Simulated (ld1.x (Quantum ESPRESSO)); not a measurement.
# Oxygen: generating and testing a TM potential

Aim: build the potential from the settings below, then test how well it stands in for the atom: other configurations, scattering, ghost states and the plane-wave cutoff that it needs.

Program: ld1.x (Quantum ESPRESSO) 7.5. Reference atom: PBEsol, scalar-relativistic, spherical and spin-unpolarised. All values are calculated.

## (1) Starting point

Typed settings, in words:

```json
{"element": "oxygen (O, Z = 8)", "type": "norm-conserving Troullier–Martins (Kleinman–Bylander form)", "frozen core": "[He]", "valence charge": "6", "reference configuration": "2s2 2p4", "partial waves": "2p (bound): rc 1.40 bohr; 3d channel at 0.3 Ry: rc 1.25 bohr; 2s (bound): rc 0.70 bohr", "local potential": "the s channel", "core correction": "Bessel-smoothed model core inside 0.65 bohr"}
```

An earlier all-electron run gives the scale for the radii.

All-electron outer shells of the reference configuration (PBEsol, scalar-relativistic, ld1.x):

| shell | level (eV) | outermost node (bohr) | outermost maximum (bohr) |
| --- | --- | --- | --- |
| 1s | -512.77 | – | 0.13 |
| 2s | -23.81 | 0.28 | 0.87 |
| 2p | -8.97 | – | 0.82 |

## (2) Generation

The input, O.in:

```
 &input
   title='O', zed=8., rel=1, dft='PBESOL', iswitch=3,
   config='[He] 2s2 2p4 3d-2',
   nld=3, rlderiv=1.55, eminld=-4.0, emaxld=5.0, deld=0.02
 /
 &inputp
   pseudotype=2, tm=.true., lloc=0,
   nlcc=.true., new_core_ps=.true., rcore=0.65,
   file_pseudopw='O.UPF', file_wfcaegen='ae.wfc', file_wfcncgen='nc.wfc', file_beta='beta', file_chi='chi'
 /
3
2P  2  1   4.00   0.00  1.40  1.40  0.0
3D  3  2  -2.00   0.30  1.25  1.25  0.0
2S  1  0   2.00   0.00  0.70  0.70  0.0
 &test
   configts(1)='2s2 2p4'
 /
```

Run with:

```bash
$ ld1.x < O.in > O.out
```

The output, O.out (without the banner and most projector matrices):

```text
     Program LD1 v.7.5
     --------------------------- All-electron run ----------------------------

     O
     scalar relativistic calculation

     atomic number is  8.00
     dft =PBESOL   lsd =0 sic =0 latt =0  beta=0.20 tr2=1.0E-14
     Exchange-correlation= PBESOL
                           (   1   4  10   8   0   0   0)
     mesh =1095 r(mesh) =  99.04343 a.u. xmin = -7.00 dx = 0.01250
     1 Ry =  13.60569312 eV, c = 137.03599908

     n l     nl                  e(Ry)          e(Ha)          e(eV)
     1 0     1S 1( 2.00)       -37.6881       -18.8440      -512.7722
     2 0     2S 1( 2.00)        -1.7499        -0.8749       -23.8085
     2 1     2P 1( 4.00)        -0.6596        -0.3298        -8.9741

     final scf error:  7.2E-15 reached in  21 iterations

     Etot =    -149.497955 Ry,     -74.748978 Ha,   -2034.023303 eV

     Ekin =     149.220136 Ry,      74.610068 Ha,    2030.243383 eV
     Encl =    -355.466522 Ry,    -177.733261 Ha,   -4836.368412 eV
     Eh   =      72.766102 Ry,      36.383051 Ha,     990.033250 eV
     Exc  =     -16.017671 Ry,      -8.008836 Ha,    -217.931523 eV

     normalization and overlap integrals

     s(1S/1S) =  1.000000  <r> =   0.1999  <r2> =    0.0540  r(max) =   0.1298
     s(2S/2S) =  1.000000  <r> =   1.1424  <r2> =    1.5888  r(max) =   0.8677
     s(2P/2P) =  1.000000  <r> =   1.2653  <r2> =    2.1329  r(max) =   0.8151

     ------------------------ End of All-electron run ------------------------

     --------------------- Generating NC pseudopotential ---------------------

      Generating local pot.: lloc=0, matching radius rcloc =   0.7000

      Computing core charge for nlcc:

       r > 0.65 : true rho core
      Core charge pseudized with two Bessel functions
      Integrated core pseudo-charge :   0.28

      Wfc   2P  rcut= 1.413  Using Troullier-Martins method

      Wfc   3D  rcut= 1.247  Using Troullier-Martins method

     ------------------- End of pseudopotential generation -------------------

     [... the all-electron block is printed once more ...]


     Computing logarithmic derivative in   1.55166
     Computing logarithmic derivative in   1.55166
     Computing the partial wave expansion
       no projector for channel:   0
     R is outside the sphere for l=    1 j= 0.00
     R is outside the sphere for l=    2 j= 0.00

     ---------------------- Testing the pseudopotential ----------------------

     O
     scalar relativistic calculation

     atomic number is  8.00   valence charge is  6.00
     dft =PBESOL   lsd =0 sic =0 latt =0  beta=0.20 tr2=1.0E-14
     mesh =1095 r(mesh) =  99.04343 xmin = -7.00 dx = 0.01250

     n l     nl             e AE (Ry)        e PS (Ry)    De AE-PS (Ry)
     1 0     2S   1( 2.00)       -1.74989       -1.74992        0.00003
     2 1     2P   1( 4.00)       -0.65958       -0.65959        0.00001

     eps = 3.5E-15  iter = 18

     Etot =    -149.497955 Ry,     -74.748978 Ha,   -2034.023303 eV
     Etotps =   -31.741736 Ry,     -15.870868 Ha,    -431.868322 eV

     Ekin =      21.200622 Ry,      10.600311 Ha,     288.449157 eV
     Encl =     -65.059702 Ry,     -32.529851 Ha,    -885.182339 eV
     Ehrt =      27.086826 Ry,      13.543413 Ha,     368.535037 eV
     Ecxc =      -6.922069 Ry,      -3.461034 Ha,     -94.179545 eV
     (Ecc =      -0.381823 Ry,      -0.190911 Ha,      -5.194964 eV)
     Epseu=      -8.047413 Ry,      -4.023707 Ha,    -109.490633 eV

     ---------------------- End of pseudopotential test ----------------------
```

Run time: 2.1 s. Hardware: 1 thread, shared host. This counts the later configuration tests of the new file too.

Partial waves on a coarse radial grid (AE all-electron, PS pseudo):

| r (bohr) | 2p AE | 2p PS | 2s AE | 2s PS |
| --- | --- | --- | --- | --- |
| 0.070 | 0.0565 | 0.0221 | -0.3907 | 0.0643 |
| 0.140 | 0.1750 | 0.0858 | -0.3882 | 0.1325 |
| 0.210 | 0.3093 | 0.1842 | -0.2165 | 0.2088 |
| 0.280 | 0.4372 | 0.3066 | 0.0117 | 0.2969 |
| 0.350 | 0.5491 | 0.4397 | 0.2404 | 0.3990 |
| 0.420 | 0.6415 | 0.5699 | 0.4438 | 0.5137 |
| 0.490 | 0.7147 | 0.6852 | 0.6121 | 0.6339 |
| 0.560 | 0.7694 | 0.7771 | 0.7432 | 0.7469 |
| 0.630 | 0.8075 | 0.8413 | 0.8390 | 0.8392 |
| 0.700 | 0.8312 | 0.8781 | 0.9038 | 0.9038 |
| 0.770 | 0.8429 | 0.8914 | 0.9422 | 0.9422 |
| 0.840 | 0.8447 | 0.8866 | 0.9591 | 0.9591 |
| 0.910 | 0.8386 | 0.8700 | 0.9588 | 0.9588 |
| 0.980 | 0.8263 | 0.8466 | 0.9451 | 0.9451 |
| 1.050 | 0.8092 | 0.8203 | 0.9213 | 0.9213 |
| 1.120 | 0.7884 | 0.7934 | 0.8900 | 0.8900 |
| 1.190 | 0.7651 | 0.7667 | 0.8536 | 0.8536 |
| 1.260 | 0.7398 | 0.7401 | 0.8138 | 0.8138 |
| 1.330 | 0.7134 | 0.7134 | 0.7719 | 0.7719 |
| 1.400 | 0.6862 | 0.6862 | 0.7290 | 0.7290 |
| 1.470 | 0.6586 | 0.6586 | 0.6861 | 0.6861 |
| 1.540 | 0.6311 | 0.6311 | 0.6436 | 0.6436 |
| 1.610 | 0.6037 | 0.6037 | 0.6022 | 0.6022 |
| 1.680 | 0.5768 | 0.5768 | 0.5621 | 0.5621 |
| 1.750 | 0.5504 | 0.5504 | 0.5236 | 0.5236 |
| 1.820 | 0.5247 | 0.5247 | 0.4868 | 0.4868 |

## (3) Transferability test

The input, O.test.in:

```
 &input
   title='O', zed=8., rel=1, dft='PBESOL', iswitch=2,
   config='[He] 2s2 2p4 3d-2'
 /
 &test
   file_pseudo='O.UPF', nconf=8,
   configts(1)='2s2 2p4',
   configts(2)='2s2 2p3',
   configts(3)='2s2 2p2',
   configts(4)='2s2 2p1',
   configts(5)='2s2 2p3.5',
   configts(6)='2s2 2p0',
   configts(7)='2s1 2p4',
   configts(8)='2s2 2p4.3'
 /
```

Run with:

```bash
$ ld1.x < O.test.in > O.test.out
```

O.test.out, the pseudopotential blocks:

```text
     ---------------------- Testing the pseudopotential ----------------------

     O
     scalar relativistic calculation

     atomic number is  8.00   valence charge is  6.00
     dft =PBESOL   lsd =0 sic =0 latt =0  beta=0.20 tr2=1.0E-14
     mesh =1095 r(mesh) =  99.04343 xmin = -7.00 dx = 0.01250

     n l     nl             e AE (Ry)        e PS (Ry)    De AE-PS (Ry)
     1 0     2S   1( 2.00)       -1.74989       -1.74992        0.00003
     2 1     2P   1( 4.00)       -0.65958       -0.65959        0.00001

     eps = 6.7E-15  iter = 18

     Etot =    -149.497955 Ry,     -74.748978 Ha,   -2034.023303 eV
     Etotps =   -31.741736 Ry,     -15.870868 Ha,    -431.868318 eV

     Ekin =      21.200622 Ry,      10.600311 Ha,     288.449160 eV
     Encl =     -65.059702 Ry,     -32.529851 Ha,    -885.182338 eV
     Ehrt =      27.086826 Ry,      13.543413 Ha,     368.535036 eV
     Ecxc =      -6.922069 Ry,      -3.461034 Ha,     -94.179544 eV
     (Ecc =      -0.381823 Ry,      -0.190911 Ha,      -5.194964 eV)
     Epseu=      -8.047413 Ry,      -4.023707 Ha,    -109.490633 eV

     ---------------------- End of pseudopotential test ----------------------

     ---------------------- Testing the pseudopotential ----------------------

     O
     scalar relativistic calculation

     atomic number is  8.00   valence charge is  6.00
     dft =PBESOL   lsd =0 sic =0 latt =0  beta=0.20 tr2=1.0E-14
     mesh =1095 r(mesh) =  99.04343 xmin = -7.00 dx = 0.01250

     n l     nl             e AE (Ry)        e PS (Ry)    De AE-PS (Ry)
     1 0     2S   1( 2.00)       -2.90197       -2.90316        0.00119
     2 1     2P   1( 3.00)       -1.79058       -1.78808       -0.00250

     eps = 3.7E-15  iter = 18

     Etot =    -148.295550 Ry,     -74.147775 Ha,   -2017.663744 eV
     Etotps =   -30.540040 Ry,     -15.270020 Ha,    -415.518410 eV
     dEtot_ae =       1.202405 Ry
     dEtot_ps =       1.201696 Ry,   Delta E=       0.000709 Ry

     Ekin =      19.280347 Ry,       9.640173 Ha,     262.322483 eV
     Encl =     -57.180851 Ry,     -28.590426 Ha,    -777.985113 eV
     Ehrt =      20.577422 Ry,      10.288711 Ha,     279.970087 eV
     Ecxc =      -6.025353 Ry,      -3.012676 Ha,     -81.979098 eV
     (Ecc =      -0.381823 Ry,      -0.190911 Ha,      -5.194964 eV)
     Epseu=      -7.191605 Ry,      -3.595802 Ha,     -97.846769 eV

     ---------------------- End of pseudopotential test ----------------------

     ---------------------- Testing the pseudopotential ----------------------

     O
     scalar relativistic calculation

     atomic number is  8.00   valence charge is  6.00
     dft =PBESOL   lsd =0 sic =0 latt =0  beta=0.20 tr2=1.0E-14
     mesh =1095 r(mesh) =  99.04343 xmin = -7.00 dx = 0.01250

     n l     nl             e AE (Ry)        e PS (Ry)    De AE-PS (Ry)
     1 0     2S   1( 2.00)       -4.27257       -4.27072       -0.00185
     2 1     2P   1( 2.00)       -3.16857       -3.15309       -0.01548  !

     eps = 5.4E-15  iter =  7

     Etot =    -145.834981 Ry,     -72.917491 Ha,   -1984.186004 eV
     Etotps =   -28.087059 Ry,     -14.043530 Ha,    -382.143909 eV
     dEtot_ae =       3.662974 Ry
     dEtot_ps =       3.654677 Ry,   Delta E=       0.008297 Ry

     Ekin =      15.943305 Ry,       7.971653 Ha,     216.919720 eV
     Encl =     -47.608466 Ry,     -23.804233 Ha,    -647.746181 eV
     Ehrt =      14.116917 Ry,       7.058459 Ha,     192.070442 eV
     Ecxc =      -4.926612 Ry,      -2.463306 Ha,     -67.029970 eV
     (Ecc =      -0.381823 Ry,      -0.190911 Ha,      -5.194964 eV)
     Epseu=      -5.612204 Ry,      -2.806102 Ha,     -76.357920 eV

     ---------------------- End of pseudopotential test ----------------------

     ---------------------- Testing the pseudopotential ----------------------

     O
     scalar relativistic calculation

     atomic number is  8.00   valence charge is  6.00
     dft =PBESOL   lsd =0 sic =0 latt =0  beta=0.20 tr2=1.0E-14
     mesh =1095 r(mesh) =  99.04343 xmin = -7.00 dx = 0.01250

     n l     nl             e AE (Ry)        e PS (Ry)    De AE-PS (Ry)
     1 0     2S   1( 2.00)       -5.82339       -5.80695       -0.01644  !
     2 1     2P   1( 1.00)       -4.75965       -4.70877       -0.05088  !

     eps = 1.2E-16  iter =  7

     Etot =    -141.887600 Ry,     -70.943800 Ha,   -1930.479141 eV
     Etotps =   -24.170257 Ry,     -12.085129 Ha,    -328.853104 eV
     dEtot_ae =       7.610356 Ry
     dEtot_ps =       7.571479 Ry,   Delta E=       0.038877 Ry

     Ekin =      11.143728 Ry,       5.571864 Ha,     151.618149 eV
     Encl =     -36.749959 Ry,     -18.374980 Ha,    -500.008669 eV
     Ehrt =       8.365780 Ry,       4.182890 Ha,     113.822238 eV
     Ecxc =      -3.703551 Ry,      -1.851775 Ha,     -50.389375 eV
     (Ecc =      -0.381823 Ry,      -0.190911 Ha,      -5.194964 eV)
     Epseu=      -3.226256 Ry,      -1.613128 Ha,     -43.895446 eV

     ---------------------- End of pseudopotential test ----------------------

     ---------------------- Testing the pseudopotential ----------------------

     O
     scalar relativistic calculation

     atomic number is  8.00   valence charge is  6.00
     dft =PBESOL   lsd =0 sic =0 latt =0  beta=0.20 tr2=1.0E-14
     mesh =1095 r(mesh) =  99.04343 xmin = -7.00 dx = 0.01250

     n l     nl             e AE (Ry)        e PS (Ry)    De AE-PS (Ry)
     1 0     2S   1( 2.00)       -2.29511       -2.29590        0.00078
     2 1     2P   1( 3.50)       -1.19118       -1.19065       -0.00053

     eps = 1.2E-15  iter = 14

     Etot =    -149.038299 Ry,     -74.519149 Ha,   -2027.769359 eV
     Etotps =   -31.282145 Ry,     -15.641073 Ha,    -425.615266 eV
     dEtot_ae =       0.459656 Ry
     dEtot_ps =       0.459591 Ry,   Delta E=       0.000066 Ry

     Ekin =      20.412837 Ry,      10.206419 Ha,     277.730797 eV
     Encl =     -61.364479 Ry,     -30.682240 Ha,    -834.906274 eV
     Ehrt =      23.877434 Ry,      11.938717 Ha,     324.869033 eV
     Ecxc =      -6.504488 Ry,      -3.252244 Ha,     -88.498073 eV
     (Ecc =      -0.381823 Ry,      -0.190911 Ha,      -5.194964 eV)
     Epseu=      -7.703448 Ry,      -3.851724 Ha,    -104.810750 eV

     ---------------------- End of pseudopotential test ----------------------

     ---------------------- Testing the pseudopotential ----------------------

     O
     scalar relativistic calculation

     atomic number is  8.00   valence charge is  6.00
     dft =PBESOL   lsd =0 sic =0 latt =0  beta=0.20 tr2=1.0E-14
     mesh =1095 r(mesh) =  99.04343 xmin = -7.00 dx = 0.01250

     n l     nl             e AE (Ry)        e PS (Ry)    De AE-PS (Ry)
     1 0     2S   1( 2.00)       -7.52500       -7.47108       -0.05392  !
     2 1     2P   1( 0.00)       -6.53515       -6.40930       -0.12585  !

     eps = 4.6E-16  iter =  7

     Etot =    -136.254310 Ry,     -68.127155 Ha,   -1853.834330 eV
     Etotps =   -18.620903 Ry,      -9.310452 Ha,    -253.350296 eV
     dEtot_ae =      13.243645 Ry
     dEtot_ps =      13.120833 Ry,   Delta E=       0.122813 Ry

     Ekin =       4.897853 Ry,       2.448926 Ha,      66.638679 eV
     Encl =     -24.917724 Ry,     -12.458862 Ha,    -339.022906 eV
     Ehrt =       3.834605 Ry,       1.917303 Ha,      52.172461 eV
     Ecxc =      -2.435637 Ry,      -1.217819 Ha,     -33.138530 eV
     (Ecc =      -0.381823 Ry,      -0.190911 Ha,      -5.194964 eV)

     ---------------------- End of pseudopotential test ----------------------

     ---------------------- Testing the pseudopotential ----------------------

     O
     scalar relativistic calculation

     atomic number is  8.00   valence charge is  6.00
     dft =PBESOL   lsd =0 sic =0 latt =0  beta=0.20 tr2=1.0E-14
     mesh =1095 r(mesh) =  99.04343 xmin = -7.00 dx = 0.01250

     n l     nl             e AE (Ry)        e PS (Ry)    De AE-PS (Ry)
     1 0     2S   1( 1.00)       -2.91279       -2.91710        0.00431
     2 1     2P   1( 4.00)       -1.79903       -1.80201        0.00298

     eps = 2.4E-15  iter =  8

     Etot =    -147.182954 Ry,     -73.591477 Ha,   -2002.526110 eV
     Etotps =   -29.424948 Ry,     -14.712474 Ha,    -400.346810 eV
     dEtot_ae =       2.315001 Ry
     dEtot_ps =       2.316788 Ry,   Delta E=      -0.001787 Ry

     Ekin =      22.672772 Ry,      11.336386 Ha,     308.478776 eV
     Encl =     -57.010301 Ry,     -28.505150 Ha,    -775.664659 eV
     Ehrt =      20.499232 Ry,      10.249616 Ha,     278.906259 eV
     Ecxc =      -6.006632 Ry,      -3.003316 Ha,     -81.724391 eV
     (Ecc =      -0.381823 Ry,      -0.190911 Ha,      -5.194964 eV)
     Epseu=      -9.580019 Ry,      -4.790009 Ha,    -130.342795 eV

     ---------------------- End of pseudopotential test ----------------------

     ---------------------- Testing the pseudopotential ----------------------

     O
     scalar relativistic calculation

     atomic number is  8.00   valence charge is  6.00
     dft =PBESOL   lsd =0 sic =0 latt =0  beta=0.20 tr2=1.0E-14
     mesh =1095 r(mesh) =  99.04343 xmin = -7.00 dx = 0.01250

     n l     nl             e AE (Ry)        e PS (Ry)    De AE-PS (Ry)
     1 0     2S   1( 2.00)       -1.45769       -1.45730       -0.00039
     2 1     2P   1( 4.30)       -0.37777       -0.37777       -0.00000

     eps = 7.8E-15  iter = 21

     Etot =    -149.652787 Ry,     -74.826394 Ha,   -2036.129901 eV
     Etotps =   -31.896584 Ry,     -15.948292 Ha,    -433.975132 eV
     dEtot_ae =      -0.154832 Ry
     dEtot_ps =      -0.154848 Ry,   Delta E=       0.000016 Ry

     Ekin =      21.512528 Ry,      10.756264 Ha,     292.692849 eV
     Encl =     -67.001015 Ry,     -33.500507 Ha,    -911.595246 eV
     Ehrt =      28.907609 Ry,      14.453804 Ha,     393.308051 eV
     Ecxc =      -7.136595 Ry,      -3.568298 Ha,     -97.098324 eV
     (Ecc =      -0.381823 Ry,      -0.190911 Ha,      -5.194964 eV)
     Epseu=      -8.179110 Ry,      -4.089555 Ha,    -111.282461 eV

     ---------------------- End of pseudopotential test ----------------------
```

Energies count from the reference configuration 2s2 2p4; the error is all-electron less pseudo. The frozen-core shift comes from a second all-electron run, not shown, with the core orbitals held at their reference shape; it is that run's ΔE less the relaxed one.

```csv
valence configuration,charge,ΔE all-electron (eV),error AE − PS (meV),frozen-core shift (meV)
2s2 2p3,+1,16.360,+9.6,+0.1
2s2 2p2,+2,49.837,+113,+1.4
2s2 2p1,+3,103.544,+529,+7.6
2s2 2p3.5,+0.5,6.254,+0.9,0.0
2s2 2p0,+4,180.189,+1671,+28
2s1 2p4,+1,31.497,-24,+0.6
2s2 2p4.3,-0.3,-2.107,+0.2,0.0
```

## (4) Logarithmic derivatives

Taken from the files of the generation run. The phase is arctan(r·u′/u) with u = r·R, unwrapped, with energies in Ry. A pole is an energy at which the radial function vanishes at the test radius. The pseudo phase is shifted by a multiple of π to meet the all-electron one at the reference energy. Levels narrower than the energy grid can be missing from the poles. The last column is the largest difference on the grid between −1 and +1 Ry.

| channel | radius (bohr) | reference (Ry) | poles AE | poles PS | window around the reference with phases within 0.05 rad (Ry) | largest difference near zero (rad) |
| --- | --- | --- | --- | --- | --- | --- |
| s | 1.55 | -1.75 | -0.12 | -0.13 | the whole range | 0.001 |
| p | 1.55 | -0.66 | 0.80 | 0.82 | below 4.4 | 0.003 |
| d | 1.55 | 0.30 | none | none | the whole range | 0.000 |

Phases (rad) along the scan:

| E (Ry) | p AE | p PS | s AE | s PS |
| --- | --- | --- | --- | --- |
| -4.00 | 1.203 | 1.204 | 1.060 | 1.059 |
| -3.52 | 1.166 | 1.167 | 0.946 | 0.945 |
| -3.04 | 1.115 | 1.116 | 0.732 | 0.732 |
| -2.56 | 1.039 | 1.040 | 0.264 | 0.264 |
| -2.08 | 0.910 | 0.912 | -0.540 | -0.540 |
| -1.60 | 0.654 | 0.656 | -1.096 | -1.096 |
| -1.12 | 0.058 | 0.059 | -1.350 | -1.350 |
| -0.64 | -0.796 | -0.796 | -1.483 | -1.483 |
| -0.16 | -1.251 | -1.250 | -1.566 | -1.566 |
| 0.32 | -1.456 | -1.454 | -1.625 | -1.626 |
| 0.80 | -1.571 | -1.567 | -1.672 | -1.673 |
| 1.28 | -1.648 | -1.643 | -1.712 | -1.713 |
| 1.76 | -1.708 | -1.702 | -1.750 | -1.751 |
| 2.24 | -1.762 | -1.753 | -1.786 | -1.789 |
| 2.72 | -1.814 | -1.802 | -1.825 | -1.828 |
| 3.20 | -1.870 | -1.852 | -1.868 | -1.872 |
| 3.68 | -1.934 | -1.908 | -1.918 | -1.924 |
| 4.16 | -2.014 | -1.975 | -1.978 | -1.987 |
| 4.64 | -2.122 | -2.060 | -2.056 | -2.069 |

## (5) Plane-wave convergence, by spherical Bessel functions

A separate test, outside the generator: the pseudo-atom's Hamiltonian at the reference potential is diagonalised in spherical Bessel functions j_l(qr) that vanish at 20 bohr, with q² up to the cutoff.

All-electron valence levels (Ry): 2p -0.6596, 2s -1.7499. The lowest levels of each channel (Ry) by cutoff; the last column sums, over occupied levels, occupation times the distance from the level at 400 Ry. A positive value at high cutoff is not a bound level.

| cutoff (Ry) | p #1 | d #1 | s #1 | f #1 | Σ f·Δε (mRy) |
| --- | --- | --- | --- | --- | --- |
| 8 | -0.0570 | 0.0794 | -1.5383 | 0.1207 | 2833.8 |
| 15 | -0.2148 | 0.0794 | -1.5491 | 0.1207 | 2180.8 |
| 25 | -0.4209 | 0.0794 | -1.5982 | 0.1207 | 1258.1 |
| 35 | -0.5666 | 0.0794 | -1.6636 | 0.1207 | 544.5 |
| 50 | -0.6443 | 0.0794 | -1.7236 | 0.1207 | 113.6 |
| 70 | -0.6590 | 0.0794 | -1.7436 | 0.1207 | 15.1 |
| 90 | -0.6592 | 0.0794 | -1.7459 | 0.1207 | 9.5 |
| 100 | -0.6593 | 0.0794 | -1.7459 | 0.1207 | 9.0 |
| 120 | -0.6595 | 0.0794 | -1.7463 | 0.1207 | 7.4 |
| 180 | -0.6596 | 0.0794 | -1.7493 | 0.1207 | 1.3 |
| 200 | -0.6596 | 0.0794 | -1.7496 | 0.1207 | 0.6 |
| 260 | -0.6596 | 0.0794 | -1.7498 | 0.1207 | 0.3 |
| 400 | -0.6596 | 0.0794 | -1.7499 | 0.1207 | 0.0 |

The sum stays within 10 mRy from 90 Ry and within 1 mRy from 200 Ry. The sum leaves out empty levels, which can need more. Ghost test: no level below the all-electron spectrum of its channel (p, d, s, f tested).

## (6) Outcome

```
                                                quantity                   value
               cutoffs for 10 and 1 mRy, occupied levels        90 Ry and 200 Ry
                                            bound ghosts              none found
                            largest test error (AE − PS)  +1671 meV, for 2s2 2p0
largest phase difference near zero energy, channels read               0.003 rad
```

**Reading.** The worst unpolarised test, 2s2 2p0, is off by 1671 meV on 180.2 eV; by total energies transferability rates as poor. That test lies far up in energy; among those under 40 eV, nearer to bonding, the largest error is 24 meV. Freezing the core alone would shift it much less, so the error comes from the pseudisation. It counts as hard, with 90 Ry needed at the looser tolerance. The slowest occupied level is 2s: taken alone it needs 180 Ry to come within 1 mRy, against 70 Ry for 2p. The Bessel-basis test finds no level below the valence levels. Near zero energy the phases of the channels with partial waves agree within 0.003 rad. All of this concerns the isolated atom, not yet a solid.
